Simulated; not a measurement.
# Al2Ga: which structure is lowest, part 3 of 4

Aim: relax 2 candidate structures of Al2Ga by the same steps and rank them by energy.

DFT PBE, scalar-relativistic, plane waves, PAW.

### Step 7. A loose first relaxation (candidate B)

File input.yaml:

```yaml
crystal:
  lattice:
    - [4.4396078965, 0.0, 0.0]
    - [-2.2198039483, 3.8448132213, 0.0]
    - [0.0, 0.0, 2.8222167875]
  atoms:
    - { symbol: Al, position: [0.3333333333, 0.6666666667, 0.5] }
    - { symbol: Al, position: [0.6666666667, 0.3333333333, 0.5] }
    - { symbol: Ga, position: [0.0, 0.0, 0.0] }
basis:
  ecutwfc: 420
kpoints:
  mp_grid: { grid: [6, 6, 6] }
hamiltonian:
  xc: pbe
scf:
  occupations: { method: gaussian, width: 0.1 }
  lower_state_search: "off"
output:
  forces: true
  stress: true
  eigenvalues: true
relax:
  adjacent_minimum: "off"
  f_tol: 0.04
  max_steps: 70
  cell: { stress_tol: 0.4 }
```

Started as:

```bash
dft run input.yaml --threads 1 --pin off --max-ram 2560MiB --backend cpu --events-out ev --progress --plain --runs-dir out
```

The program printed:

```text
Warning: RAYON_NUM_THREADS=1 ignored (pool sized by the plan → 1); use --threads N
Engine: dft, aarch64-unknown-linux-gnu
Pseudopotentials: kind: paw
Pseudopotential: Al, paw, valence charge 3, recommended cutoff 420 eV (normal), Al.paw
Pseudopotential: Ga, paw, valence charge 13, recommended cutoff 420 eV (normal), Ga.paw
Functional definition: PBE
  parameter kappa = 0.804
  parameter beta = 0.06672455060314922
  exchange = pbe_x(kappa = kappa, mu = beta*pi^2/3)
  correlation = pbe_c(beta = beta)
Crystal: 3 atoms, lattice volume = 48.174 Å³
Basis set: ecut = 420 eV, 939 PW (Γ), exchange–correlation on 60×60×40 points (8 copies of the dense FFT grid, shifted against one another)
Bands: 14, of which v1, the nominal top of the filled ones, is band 10 counted from 1 (9 counted from 0)
Symmetry: 24 space group operations
Space group: P6/mmm (ITA 191), of the structure as read, at distance tolerance 3.6e-5 Å
k-points: 28 of 216
Non-local potential: Al, projectors of the file, l = 0: 2, l = 1: 2, l = 2: 1
Non-local potential: Ga, projectors of the file, l = 0: 2, l = 1: 2, l = 2: 3, l = 3: 1
PAW form: soft (Blöchl's): semilocal exchange-correlation on the pseudo side does not see the compensation charge
PAW one-centre angular grid: Al, 110 points (default); XC on 64 Gauss nodes
PAW one-centre angular grid: Ga, 590 points (default); XC on 64 Gauss nodes
Initial density: superposition of atomic densities (neutral atoms: chi_scale 0, normalization atom), corrected by the library's trained network
Initial wavefunctions: pseudopotential atomic-orbital guess
Functional: x = pbe(κ = 0.804, μ = 0.2195149727645171), c = pbe(β = 0.06672455060314922)
SCF iter   1: F=—  HF=-4857.439237 eV  |F-HF|=—  |Δ(HF+E_count)|=         —  Δρ=2.44e-3  dr2=5.15e-3  ethr=1.77e-3  ⟨swp⟩=5.5  Hψ=2282  notcnv=0
preconditioner: auto → none  [metal: Δε(μ)=0.031 eV  Ē_g=13.697 eV  σ=0.100 eV  W_gap=0.17  n_scr=8 (ndim 8)  ℏωp=23.3 eV  f_vac=0.000  D(μ)=1.90/eV (n_scr^D=8)  sad-step TF]
SCF iter   2: F=—  HF=-4857.437822 eV  |F-HF|=—  |Δ(HF+E_count)|=   1.42e-3  Δρ=1.39e-3  dr2=1.47e-3  ethr=2.71e-5  ⟨swp⟩=2.0  Hψ=823  notcnv=0
SCF iter   3: F=—  HF=-4857.437459 eV  |F-HF|=—  |Δ(HF+E_count)|=   3.62e-4  Δρ=7.16e-4  dr2=1.21e-4  ethr=7.74e-6  ⟨swp⟩=2.0  Hψ=638  notcnv=0
SCF iter   4: F=—  HF=-4857.437352 eV  |F-HF|=—  |Δ(HF+E_count)|=   1.07e-4  Δρ=1.25e-4  dr2=5.40e-6  ethr=6.38e-7  ⟨swp⟩=2.0  Hψ=535  notcnv=0
SCF iter   5: F=—  HF=-4857.437314 eV  |F-HF|=—  |Δ(HF+E_count)|=   3.80e-5  Δρ=2.52e-5  dr2=3.19e-7  ethr=2.84e-8  ⟨swp⟩=2.0  Hψ=647  notcnv=0
SCF iter   6: F=-4857.437314 eV  HF=-4857.437314 eV  |F-HF|=4.30e-9  |Δ(HF+E_count)|=   1.60e-8  Δρ=1.10e-5  dr2=2.47e-8  ethr=5.26e-10  ⟨swp⟩=5.5  Hψ=1649  notcnv=0
SCF 1 converged in 6 iterations: F = -4857.437314 eV  dr2 = 2.47e-8
relax step   1: F+E_penalty+E_count = -4857.43731394 eV  Δ(F+E_penalty+E_count) = +0.000e0 eV  max|allowed force component| = 2.159e-17 eV/Å  Δτ_max = 0.0000 Å  P = +10.253 GPa  Ω = 48.174 Å³  (6 SCF iters, dr2 threshold 1.00e-7 eV, accepted)
Crystal: 3 atoms, lattice volume = 53.658 Å³
Basis set: ecut = 420 eV, 1071 PW (Γ), exchange–correlation on 60×60×40 points (8 copies of the dense FFT grid, shifted against one another)
Initial density: handed on by an earlier stage of this run
Initial wavefunctions: those handed on with the density
iter 1 solved again at ethr=1.61e-4 eV; its pass at ethr=3.10e-3 eV (dr2=3.06e-2 eV) is discarded
SCF iter   1: F=—  HF=-4857.665132 eV  |F-HF|=—  |Δ(HF+E_count)|=         —  Δρ=5.61e-3  dr2=3.08e-2  ethr=1.61e-4  ⟨swp⟩=1.5  Hψ=3082  notcnv=0
preconditioner: auto → none  [metal: Δε(μ)=0.055 eV  Ē_g=13.358 eV  σ=0.100 eV  W_gap=0.29  n_scr=8 (ndim 8)  ℏωp=22.1 eV  f_vac=0.000  D(μ)=0.61/eV (n_scr^D=0)]
SCF iter   2: F=—  HF=-4857.654136 eV  |F-HF|=—  |Δ(HF+E_count)|=   1.10e-2  Δρ=2.43e-3  dr2=3.91e-3  ethr=1.61e-4  ⟨swp⟩=2.3  Hψ=764  notcnv=0
SCF iter   3: F=—  HF=-4857.652410 eV  |F-HF|=—  |Δ(HF+E_count)|=   1.73e-3  Δρ=9.66e-4  dr2=6.07e-4  ethr=2.06e-5  ⟨swp⟩=2.0  Hψ=656  notcnv=0
SCF iter   4: F=—  HF=-4857.652125 eV  |F-HF|=—  |Δ(HF+E_count)|=   2.85e-4  Δρ=5.43e-4  dr2=1.43e-4  ethr=3.20e-6  ⟨swp⟩=2.0  Hψ=547  notcnv=0
SCF iter   5: F=—  HF=-4857.652095 eV  |F-HF|=—  |Δ(HF+E_count)|=   2.98e-5  Δρ=1.17e-4  dr2=5.64e-6  ethr=7.55e-7  ⟨swp⟩=2.7  Hψ=674  notcnv=0
SCF iter   6: F=-4857.652092 eV  HF=-4857.652092 eV  |F-HF|=8.94e-8  |Δ(HF+E_count)|=   2.92e-6  Δρ=1.69e-5  dr2=1.36e-7  ethr=1.58e-9  ⟨swp⟩=5.0  Hψ=2161  notcnv=0
SCF 2 converged in 6 iterations: F = -4857.652092 eV  dr2 = 1.36e-7
relax step   2: F+E_penalty+E_count = -4857.65209190 eV  Δ(F+E_penalty+E_count) = -2.148e-1 eV  max|allowed force component| = 3.354e-17 eV/Å  Δτ_max = 0.0000 Å  P = +1.154 GPa  Ω = 53.658 Å³  energy of the carried Pulay correction = -1.947e-3 eV  (6 SCF iters, dr2 threshold 3.00e-7 eV, accepted)
Crystal: 3 atoms, lattice volume = 54.371 Å³
iter 1 solved again at ethr=3.79e-6 eV; its pass at ethr=3.10e-3 eV (dr2=7.20e-4 eV) is discarded
SCF iter   1: F=—  HF=-4857.656533 eV  |F-HF|=—  |Δ(HF+E_count)|=         —  Δρ=9.07e-4  dr2=6.87e-4  ethr=3.79e-6  ⟨swp⟩=2.1  Hψ=2854  notcnv=0
preconditioner: auto → none  [insulator: Δε(μ)=0.113 eV  Ē_g=13.175 eV  σ=0.100 eV  W_gap=0.54  n_scr=8 (ndim 8)  ℏωp=22.0 eV  f_vac=0.000  D(μ)=0.40/eV (n_scr^D=0)  ε∞_Penn≈3.8]
SCF iter   2: F=—  HF=-4857.656300 eV  |F-HF|=—  |Δ(HF+E_count)|=   2.33e-4  Δρ=3.53e-4  dr2=8.88e-5  ethr=3.62e-6  ⟨swp⟩=2.5  Hψ=602  notcnv=0
SCF iter   3: F=—  HF=-4857.656341 eV  |F-HF|=—  |Δ(HF+E_count)|=   4.09e-5  Δρ=1.33e-4  dr2=1.58e-5  ethr=4.68e-7  ⟨swp⟩=2.0  Hψ=652  notcnv=0
SCF iter   4: F=-4857.656333 eV  HF=-4857.656333 eV  |F-HF|=2.00e-7  |Δ(HF+E_count)|=   8.11e-6  Δρ=2.79e-5  dr2=2.87e-7  ethr=1.58e-9  ⟨swp⟩=5.6  Hψ=2534  notcnv=0
SCF 3 converged in 4 iterations: F = -4857.656333 eV  dr2 = 2.87e-7
relax step   3: F+E_penalty+E_count = -4857.65633287 eV  Δ(F+E_penalty+E_count) = -4.241e-3 eV  max|allowed force component| = 1.850e-17 eV/Å  Δτ_max = 0.0000 Å  P = +0.240 GPa  Ω = 54.371 Å³  energy of the carried Pulay correction = -2.176e-3 eV  (4 SCF iters, dr2 threshold 3.00e-7 eV, accepted)
Crystal: 3 atoms, lattice volume = 54.570 Å³
iter 1 solved again at ethr=2.82e-7 eV; its pass at ethr=3.10e-3 eV (dr2=5.36e-5 eV) is discarded
SCF iter   1: F=—  HF=-4857.656835 eV  |F-HF|=—  |Δ(HF+E_count)|=         —  Δρ=2.49e-4  dr2=4.82e-5  ethr=2.82e-7  ⟨swp⟩=3.4  Hψ=2819  notcnv=0
preconditioner: auto → none  [metal: Δε(μ)=0.088 eV  Ē_g=13.145 eV  σ=0.100 eV  W_gap=0.46  n_scr=8 (ndim 8)  ℏωp=21.9 eV  f_vac=0.000  D(μ)=0.47/eV (n_scr^D=0)]
SCF iter   2: F=—  HF=-4857.656892 eV  |F-HF|=—  |Δ(HF+E_count)|=   5.70e-5  Δρ=1.05e-4  dr2=7.05e-6  ethr=2.54e-7  ⟨swp⟩=2.0  Hψ=531  notcnv=0
SCF iter   3: F=—  HF=-4857.656890 eV  |F-HF|=—  |Δ(HF+E_count)|=   1.80e-6  Δρ=3.82e-5  dr2=1.80e-6  ethr=3.71e-8  ⟨swp⟩=2.0  Hψ=652  notcnv=0
SCF iter   4: F=-4857.656889 eV  HF=-4857.656889 eV  |F-HF|=6.39e-9  |Δ(HF+E_count)|=   9.48e-7  Δρ=8.64e-6  dr2=1.83e-8  ethr=1.58e-9  ⟨swp⟩=3.8  Hψ=1764  notcnv=0
SCF 4 converged in 4 iterations: F = -4857.656889 eV  dr2 = 1.83e-8
relax step   4: F+E_penalty+E_count = -4857.65688916 eV  Δ(F+E_penalty+E_count) = -5.563e-4 eV  max|allowed force component| = 4.318e-17 eV/Å  Δτ_max = 0.0000 Å  P = +0.033 GPa  Ω = 54.570 Å³  energy of the carried Pulay correction = -2.247e-3 eV  (4 SCF iters, dr2 threshold 3.00e-7 eV, accepted)
Basis set: ecut = 420 eV, 1071 PW (Γ), exchange–correlation on 64×64×40 points (8 copies of the dense FFT grid, shifted against one another)
Initial wavefunctions: pseudopotential atomic-orbital guess (no wavefunctions were taken with the density)
iter 1 solved again at ethr=1.97e-7 eV; its pass at ethr=3.10e-3 eV (dr2=3.75e-5 eV) is discarded
SCF iter   1: F=—  HF=-4857.658924 eV  |F-HF|=—  |Δ(HF+E_count)|=         —  Δρ=9.28e-4  dr2=1.12e-5  ethr=1.97e-7  ⟨swp⟩=2.1  Hψ=3191  notcnv=0
preconditioner: auto → none  [metal: Δε(μ)=0.089 eV  Ē_g=13.141 eV  σ=0.100 eV  W_gap=0.46  n_scr=8 (ndim 8)  ℏωp=21.9 eV  f_vac=0.000  D(μ)=0.47/eV (n_scr^D=0)]
SCF iter   2: F=—  HF=-4857.660146 eV  |F-HF|=—  |Δ(HF+E_count)|=   1.22e-3  Δρ=4.65e-4  dr2=3.14e-6  ethr=5.87e-8  ⟨swp⟩=2.0  Hψ=661  notcnv=0
SCF iter   3: F=—  HF=-4857.660525 eV  |F-HF|=—  |Δ(HF+E_count)|=   3.79e-4  Δρ=5.60e-5  dr2=7.82e-7  ethr=1.65e-8  ⟨swp⟩=2.0  Hψ=638  notcnv=0
SCF iter   4: F=—  HF=-4857.660529 eV  |F-HF|=—  |Δ(HF+E_count)|=   3.76e-6  Δρ=5.07e-6  dr2=3.12e-9  ethr=4.12e-9  ⟨swp⟩=2.0  Hψ=642  notcnv=0
SCF iter   5: F=-4857.660529 eV  HF=-4857.660529 eV  |F-HF|=6.91e-11  |Δ(HF+E_count)|=   3.20e-8  Δρ=8.57e-7  dr2=1.95e-10  ethr=1.01e-11  ⟨swp⟩=4.0  Hψ=1154  notcnv=0
SCF 5 converged in 5 iterations: F = -4857.660529 eV  dr2 = 1.95e-10
relax step   5: F+E_penalty+E_count = -4857.66052901 eV  Δ(F+E_penalty+E_count) = -3.640e-3 eV  max|allowed force component| = 1.696e-17 eV/Å  Δτ_max = 0.0000 Å  P = +0.109 GPa  Ω = 54.570 Å³  stress off target by 1.19e-1 GPa  SCF on the basis re-selected at this cell (its energy is not comparable with the rows above)  (5 SCF iters)
basis re-selected at this cell: Δ(F+E_penalty+E_count) = -3.640e-3 eV, ΔP = +0.075 GPa vs the last step (what re-selecting the basis moved, of the pressure what is left beyond the Pulay correction that the steps carried, after the strain that the cell walked since its last selection, with what the two solves' SCF thresholds leave and, on support functions, any second-order correction that the steps lacked; it is no measure of the basis error at this ecutwfc). The dense FFT grid was sized anew with the basis: this SCF ran on 32×32×20 points, the steps before it on 30×30×20, so part of this shift can come from that change (see relax.cell in the input reference). This SCF's stress stands 1.19e-1 GPa from its target on what of the cell is left free (relax.cell.stress_tol is 4.00e-1 GPa) and its largest allowed force component is 1.70e-17 eV/Å (relax.f_tol is 4.00e-2 eV/Å): within both
SCF converged after 5 iterations
Free energy (F): -4857.660529 eV
Harris-Foulkes:  -4857.660529 eV  (|F-HF|=6.91e-11)
Internal energy: -4857.658170 eV  (E = F + TS)
E sigma→0 (E₀):  -4857.659350 eV
Entropy (-TS):   -0.002359 eV (-0.786 meV/atom)
Fermi energy:    8.110982 eV
--- Per-component energies (eV) ---
  E_band       = -33.417137
  E_kinetic    = 157.661129
  E_local      = -2274.547149  (includes V_loc(G=0)·N_el)
  E_nonlocal   = 443.917979
  E_hartree    = 1083.801685
  E_xc         = -147.815539
  E_vxc        = -114.651947  (∫ρ·V_xc dr)
  E_paw        = -2920.408049  (= ΣΔE_a)
  E_vpaw       = -413.400380  (= ΣTr[D̂ρ^β])
  E_aug_tail   = -0.000131  (compensation charges beyond the density's cutoff)
  E_ewald      = -1200.268096
  E_smearing   = -0.002359  (= −TS)
  E_closure    = -0.000000  (closes the sum)
  Σ components = -4857.660529   (vs F -4857.660529, Δ=0.00e0)
--- Forces (eV/Å), atoms counted from 1 ---
  atom   1  Al    -0.00000000     0.00000000     0.00000000
  atom   2  Al     0.00000000    -0.00000000    -0.00000000
  atom   3  Ga     0.00000000    -0.00000000     0.00000000
  max |Σ_I F_I| component: 4.63e-18 eV/Å
--- Stress (GPa, compression-positive) ---
        0.119187      -0.000000       0.000000
       -0.000000       0.119187       0.000000
        0.000000       0.000000       0.087326
  P = ⅓ Tr σ = 0.1086 GPa (1.086 kbar)
--- Band table (eV; the first three rows and the last of 28) ---
  k-point 0: bands = ["-6.8910", "-6.7360", "-6.7360", "-6.6575", "-6.6575", "-2.7386", "5.7115", "6.2081", "6.2081", "6.3932", "6.3932", "6.6437", "14.2909", "15.5037"]
  k-point 1: bands = ["-6.8158", "-6.7297", "-6.7297", "-6.6937", "-6.6937", "-2.2319", "6.1702", "6.7441", "6.7441", "6.8278", "6.8278", "7.1230", "9.7450", "17.4923"]
  k-point 2: bands = ["-6.7644", "-6.7644", "-6.7170", "-6.7170", "-6.6688", "-0.7053", "5.3106", "7.6645", "8.0831", "8.0831", "8.3154", "8.3154", "8.4880", "13.4469"]
  k-point 27: bands = ["-6.8066", "-6.8066", "-6.7077", "-6.7077", "-6.5880", "4.2233", "4.4729", "4.9319", "4.9319", "5.1872", "5.1872", "11.7291", "13.2366", "13.2366"]
--- Relaxed structure (4 steps of the walk, 4 accepted, 1 SCFs on fresh bases) ---
  F+E_penalty+E_count = -4857.66052901 eV   max|allowed force component| = 1.696e-17 eV/Å   (the final SCF, on the basis selected at the relaxed cell)
  cell:  # Å, volume = 54.5697 Å³
    - [4.693078077870373, 3.051566242939083e-11, 2.506554085560914e-33]
    - [-2.346539038961614, 4.064324837364329, -3.424016556864112e-33]
    - [1.5933927463701727e-33, -1.5933927463701727e-33, 2.860916999144548]
  atoms:
    - { symbol: Al, position: [0.3333333333333333, 0.6666666666666666, 0.5] }
    - { symbol: Al, position: [0.6666666666666665, 0.3333333333333333, 0.5] }
    - { symbol: Ga, position: [-6.241523717661306e-34, -8.132934103626896e-34, 8.41648171252539e-34] }
```

Run time: 8.3 s. Hardware: 1 thread of Arm Neoverse V1, shared host; peak memory 0.31 GiB.

Relaxation path:

| step | E - E(step 1) (eV/cell) | largest force component (eV/Å) | pressure (GPa) | volume (Å³) |
| --- | --- | --- | --- | --- |
| 1 | 0.0000 | 0.0000 | 10.25 | 48.17 |
| 2 | -0.2148 | 0.0000 | 1.15 | 53.66 |
| 3 | -0.2190 | 0.0000 | 0.24 | 54.37 |
| 4 | -0.2196 | 0.0000 | 0.03 | 54.57 |
| 5 | -0.2232 | 0.0000 | 0.11 | 54.57 |

Step 1 is the start. Step 5 repeats the geometry before it on a plane-wave basis chosen anew for that cell, so its energy need not be comparable with the rows above.

|  | before | after | change |
| --- | --- | --- | --- |
| a (Å) | 4.440 | 4.693 | +5.7 % |
| b (Å) | 4.440 | 4.693 | +5.7 % |
| c (Å) | 2.822 | 2.861 | +1.4 % |
| volume (Å³/atom) | 16.06 | 18.19 | +13.3 % |
| shortest distance (Å) | 2.563 | 2.710 | +5.7 % |
| space group (0.01 Å) | P6/mmm | P6/mmm | same |

The run keeps the 24 symmetry operations of the start, so it could not have lowered the symmetry.

[end of part 3 of 4]
